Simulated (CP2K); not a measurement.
# BSiH2IO (SMILES IB1O[SiH2]1) at MNDO

What is the energy difference between two shapes of BSiH2IO at MNDO? 

The results are computed with CP2K 2026.2.

1 further run of the same task is left out (set aside as unsound or not needed).

## Step 1: The system as given

The species is BSiH2IO (6 atoms), meant as a singlet with charge 0. As SMILES, `IB1O[SiH2]1`. The coordinates come from a GFN2-xTB relaxation.

Bond lengths: I1–B2 2.091 Å, B2–O3 1.320 Å, B2–Si4 1.890 Å, O3–Si4 1.808 Å, Si4–H5 1.456 Å, Si4–H6 1.455 Å. Angles: I1–B2–O3 132.2°, I1–B2–Si4 162.0°, O3–B2–Si4 65.8°, B2–O3–Si4 72.4°, B2–Si4–O3 41.8°, B2–Si4–H5 120.5°, B2–Si4–H6 120.6°, O3–Si4–H5 103.6°, O3–Si4–H6 103.5°, H5–Si4–H6 113.0°.

## Step 2: Energy and forces at MNDO

The input, gas.inp:

```
&GLOBAL
 PROJECT gas
 RUN_TYPE ENERGY_FORCE
 PRINT_LEVEL MEDIUM
&END GLOBAL
&FORCE_EVAL
 METHOD QS
 &DFT
  # Quickstep
  &QS
   METHOD MNDO
   EPS_DEFAULT 1.0E-10
   &SE
    &COULOMB
     CUTOFF [angstrom] 50
     RC_RANGE [angstrom] 0
    &END COULOMB
    &EXCHANGE
     CUTOFF [angstrom] 50
     RC_RANGE [angstrom] 0
    &END EXCHANGE
   &END SE
  &END QS
  # cluster boundary conditions
  &POISSON
   PERIODIC NONE
   POISSON_SOLVER ANALYTIC
  &END POISSON
  # self-consistent field
  &SCF
   SCF_GUESS ATOMIC
   EPS_SCF 1.0E-07
   MAX_SCF 40
   &OT
    MINIMIZER DIIS
    PRECONDITIONER FULL_ALL
   &END OT
   &OUTER_SCF
    EPS_SCF 1.0E-07
    MAX_SCF 8
   &END OUTER_SCF
  &END SCF
  &PRINT
   &MOMENTS
    PERIODIC F
    REFERENCE COM
    MAX_MOMENT 1
   &END MOMENTS
   &MO_CUBES
    NLUMO 3
    NHOMO -1
    WRITE_CUBE F
   &END MO_CUBES
   &HIRSHFELD OFF
   &END HIRSHFELD
  &END PRINT
 &END DFT
 # atoms, cell and kinds
 &SUBSYS
  &CELL
   ABC 15.2 16.2 14
   PERIODIC NONE
  &END CELL
  &COORD
   I     -1.521080    -2.649830    -0.105990
   B     -0.535170    -0.806380    -0.070090
   O     -0.834850     0.370510    -0.588300
   Si     0.745130     0.540090     0.273560
   H      1.661850     0.970640    -0.771890
   H      0.484130     1.574980     1.262700
  &END COORD
  &TOPOLOGY
   &CENTER_COORDINATES
   &END CENTER_COORDINATES
  &END TOPOLOGY
 &END SUBSYS
 &PRINT
  &FORCES ON
  &END FORCES
 &END PRINT
&END FORCE_EVAL
```

Started as:

```bash
$ OMP_NUM_THREADS=1 cp2k.psmp -i gas.inp -o gas.out
```

Log:

```text
CP2K| version string:                                       CP2K version 2026.2
[...]
 GLOBAL| Method name                                                        CP2K
[...]
 GLOBAL| Run type                                                   ENERGY_FORCE
[...]
                             - Atoms:                                          6
[...]
                             - Spherical basis functions:                     18
[...]
 Number of electrons:                                                         22
[...]
     1 OT DIIS     0.15E+00    0.0     0.44791021       -27.8024097006 -2.78E+01
[...]
    11 OT DIIS     0.15E+00    0.0     0.00000004       -31.2358763196 -1.87E-12
  *** SCF run converged in    11 steps ***
  Core-core repulsion energy [eV]:                           1008.68475646949003
  Core Hamiltonian energy [eV]:                             -1373.92025893744722
  Two-electron integral energy [eV]:                         -969.47183631967073
  Electronic energy [eV]:                                   -1858.65617709728281
  Total energy [eV]:                                         -849.97142062779255
  Atomic reference energy [eV]:                               848.22755861528412
  Heat of formation [kcal/mol]:                               -40.21441653786252
[...]
 SE_DIPOLE| Moment [Debye]         -3.33949381      -1.66330523      -1.45046213
 SE_DIPOLE| Derivative [a.u.]       0.00000000       0.00000000       0.00000000
 *** WARNING in qs_scf_post_se.F:140 :: Printing of MO cube files not ***
 *** implemented for Semi-Empirical method.                           ***
 ENERGY| Total FORCE_EVAL ( QS ) energy [hartree]            -31.235876319572210
 FORCES| Atomic forces [hartree/bohr]
 FORCES|   Atom     x               y               z               |f|
 FORCES|      1  1.34059944E-02  2.34296968E-02  1.04402112E-03   2.70140956E-02
 FORCES|      2 -1.24587940E-02 -3.62520897E-03 -6.32266049E-03   1.44339781E-02
 FORCES|      3  1.95701546E-02 -1.93061598E-02  1.68937492E-02   3.22663527E-02
 FORCES|      4 -2.02184271E-02  3.47267357E-02 -2.20510685E-02   4.58364548E-02
 FORCES|      5 -1.14408233E-02 -1.18401663E-02  2.46194526E-02   2.96175526E-02
 FORCES|      6  1.11418954E-02 -2.33848975E-02 -1.41834940E-02   2.95324697E-02
 FORCES| Sum    -3.88578059E-16  1.22124533E-15  1.94289029E-16
 FORCES| Total atomic force                                       1.29621807E-15
[...]
```

Run time: 2 s. Hardware: 1 thread of Intel Xeon Platinum 8488C (Sapphire Rapids), shared host; peak memory 0.19 GiB.

## Step 3: The distorted shape

The input, mol.inp:

```
&GLOBAL
    PROJECT mol
    RUN_TYPE ENERGY_FORCE
    PRINT_LEVEL MEDIUM
&END GLOBAL

&FORCE_EVAL
    METHOD QUICKSTEP
    &DFT
        ! Quickstep
        &QS
            METHOD MNDO
            EPS_DEFAULT 1.0E-10
            &SE
                &COULOMB
                    CUTOFF [angstrom] 50
                    RC_RANGE [angstrom] 0
                &END COULOMB
                &EXCHANGE
                    CUTOFF [angstrom] 50
                    RC_RANGE [angstrom] 0
                &END EXCHANGE
            &END SE
        &END QS
        ! cluster boundary conditions
        &POISSON
            PERIODIC NONE
            POISSON_SOLVER ANALYTIC
        &END POISSON
        ! SCF settings
        &SCF
            SCF_GUESS ATOMIC
            EPS_SCF 1.0E-07
            MAX_SCF 40
            &OT
                MINIMIZER DIIS
                PRECONDITIONER FULL_ALL
            &END OT
            &OUTER_SCF
                EPS_SCF 1.0E-07
                MAX_SCF 8
            &END OUTER_SCF
        &END SCF
        &PRINT
            &MOMENTS
                PERIODIC F
                REFERENCE COM
                MAX_MOMENT 1
            &END MOMENTS
            &MO_CUBES
                NLUMO 3
                NHOMO -1
                WRITE_CUBE F
            &END MO_CUBES
            &HIRSHFELD OFF
            &END HIRSHFELD
        &END PRINT
    &END DFT
    &SUBSYS
        &CELL
            ABC 15.2 16.2 14
            PERIODIC NONE
        &END CELL
        &COORD
            I     -1.521080    -2.649830    -0.105990
            B     -0.791223    -1.075666    -0.138818
            O     -0.834850     0.370510    -0.588300
            Si     0.745130     0.540090     0.273560
            H      1.661850     0.970640    -0.771890
            H      0.484130     1.574980     1.262700
        &END COORD
        &TOPOLOGY
            &CENTER_COORDINATES
            &END CENTER_COORDINATES
        &END TOPOLOGY
    &END SUBSYS
    ! extra output
    &PRINT
        &FORCES ON
        &END FORCES
    &END PRINT
&END FORCE_EVAL
```

Started as:

```bash
$ OMP_NUM_THREADS=1 cp2k.psmp -i mol.inp > mol.out 2>&1
```

Log:

```text
CP2K| version string:                                       CP2K version 2026.2
[...]
 GLOBAL| Method name                                                        CP2K
[...]
 GLOBAL| Run type                                                   ENERGY_FORCE
[...]
                             - Atoms:                                          6
[...]
                             - Spherical basis functions:                     18
[...]
 Number of electrons:                                                         22
[...]
     1 OT DIIS     0.15E+00    0.0     0.46159839       -27.7565966025 -2.78E+01
[...]
     4 OT DIIS     0.15E+00    0.0     0.00000005       -31.1297247778 -1.44E-12
  *** SCF run converged in     4 steps ***
  Core-core repulsion energy [eV]:                           1002.08986026831963
  Core Hamiltonian energy [eV]:                             -1363.10957273113036
  Two-electron integral energy [eV]:                         -972.12635562773005
  Electronic energy [eV]:                                   -1849.17275054499532
  Total energy [eV]:                                         -847.08289027667570
  Atomic reference energy [eV]:                               848.22755861528412
  Heat of formation [kcal/mol]:                                26.39668106554524
[...]
 SE_DIPOLE| Moment [Debye]         -1.90175058       0.81575154      -1.34053587
 SE_DIPOLE| Derivative [a.u.]       0.00000000       0.00000000       0.00000000
 *** WARNING in qs_scf_post_se.F:140 :: Printing of MO cube files not ***
 *** implemented for Semi-Empirical method.                           ***
 ENERGY| Total FORCE_EVAL ( QS ) energy [hartree]            -31.129724777763702
 FORCES| Atomic forces [hartree/bohr]
 FORCES|   Atom     x               y               z               |f|
 FORCES|      1 -7.40371635E-02 -1.48185143E-01  1.21195506E-04   1.65651299E-01
 FORCES|      2  1.19777767E-01  3.40088624E-01 -3.00844639E-02   3.61817718E-01
 FORCES|      3  2.83432701E-02 -1.48682257E-01  5.99082911E-02   1.62784391E-01
 FORCES|      4 -7.24223197E-02 -7.90502622E-03 -3.96034666E-02   8.29211457E-02
 FORCES|      5 -1.16780395E-02 -1.21272640E-02  2.34561197E-02   2.88727672E-02
 FORCES|      6  1.00164855E-02 -2.31889342E-02 -1.37976757E-02   2.87825035E-02
 FORCES| Sum     1.38777878E-17 -6.66133815E-16  3.19189120E-16
 FORCES| Total atomic force                                       7.38788567E-16
[...]
```

It took 2.5 s on 1 thread of Intel Xeon Platinum 8488C (Sapphire Rapids), shared host; peak memory 0.19 GiB.

## Step 4: What came out

At MNDO:

```
                                                  quantity           value
                                 first shape: total energy    -31.23588 Eh
                                first shape: dipole moment          4.00 D
    first shape: heat of formation at this unrelaxed shape  -40.2 kcal/mol
                     first shape: largest force on an atom      2.357 eV/Å
                             distorted shape: total energy    -31.12972 Eh
                            distorted shape: dipole moment          2.47 D
distorted shape: heat of formation at this unrelaxed shape   26.4 kcal/mol
                 distorted shape: largest force on an atom     18.605 eV/Å
                    energy change with the atoms displaced        2.889 eV
```

With the atoms displaced the energy rises by 2.89 eV (67 kcal/mol). The first shape isn't relaxed at this level, so the change isn't measured from a minimum. The largest force (first shape) is 2.36 eV/Å: the shape isn't a stationary point for this species at this level.
